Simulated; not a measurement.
This script drives the Python package of the program (0.2.0).

`c2h8sisn_ip.py`:
```python
'''Vertical ionisation energy and electron affinity of C2H8SiSn.'''

import dft as az


def energy_of(molecule, charge=0, unpaired=0):
    calc = molecule.calculation().basis(gaussian='def2-SVPD').functional('r2scan')
    if charge:
        calc = calc.charge(charge)
    if unpaired:
        calc = calc.spin('collinear', total=unpaired)
    return calc.run(threads=1, backend='cpu').report['free_energy_ev']

mol = (
    az.Crystal.molecule()
    .atom('C', (-1.6357, 0.8509, 0.4005))
    .atom('Si', (0.0201, 0.8416, -0.3636))
    .atom('C', (1.1768, -0.1527, 0.586))
    .atom('Sn', (0.8394, -1.5231, -0.9784))
    .atom('H', (-2.4327, 1.0428, -0.4309))
    .atom('H', (-1.8906, -0.0467, 0.9069))
    .atom('H', (-1.7151, 1.7333, 1.1201))
    .atom('H', (0.617, 1.9703, -1.1597))
    .atom('H', (0.8281, -0.4504, 1.6341))
    .atom('H', (2.248, 0.2416, 0.5921))
    .atom('H', (-0.1773, -2.8622, -0.2984))
    .atom('H', (2.199, -1.7007, -1.9745))
)

# delta-SCF style differences, no relaxation
parent = energy_of(mol, 0, 0)
cation = energy_of(mol, 1, 1)
print(f'E(N)   = {parent:.5f} eV')
print(f'E(N-1) = {cation:.5f} eV  (1 unpaired)')
print(f'vertical ionisation energy {cation - parent:.3f} eV')
anion = energy_of(mol, -1, 1)
print(f'E(N+1) = {anion:.5f} eV  (1 unpaired)')
print(f'vertical electron affinity {parent - anion:.3f} eV' + ('' if anion < parent else ' (unbound in this basis)'))
print(f'fundamental gap IP - EA = {cation + anion - 2 * parent:.3f} eV')
```

It is started by `python c2h8sisn_ip.py`. How long does it take on 1 thread of Arm Neoverse V2, with other jobs on the host, and how much memory does it need?

It took about 98 s, with a peak of 0.45 GiB, for 3 runs of the engine.

`python c2h8sisn_ip.py` gives:
```text
E(N)   = -15907.65820 eV
E(N-1) = -15900.43213 eV  (1 unpaired)
vertical ionisation energy 7.226 eV
E(N+1) = -15907.11800 eV  (1 unpaired)
vertical electron affinity -0.540 eV (unbound in this basis)
fundamental gap IP - EA = 7.766 eV
```

At this unrelaxed geometry removing an electron costs 7.23 eV and an added one is unbound in this basis (by 0.54 eV).

What to keep in mind:
- Total energies depend on the basis set; only differences at equal settings carry meaning.
- The geometry is a force-field or estimated start, not a minimum of this method, and the basis set is short of its limit. All parts are taken at fixed geometry, without zero-point energy. At an unrelaxed start these energies can be a whole eV from those at the minimum, and a small affinity can change sign.
- def2 sets replace the cores of elements past krypton by effective core potentials.
- A negative electron affinity means that the anion is unbound here; its size hangs on the basis and tends to about zero as the basis grows, and so does its part in any gap built on it.
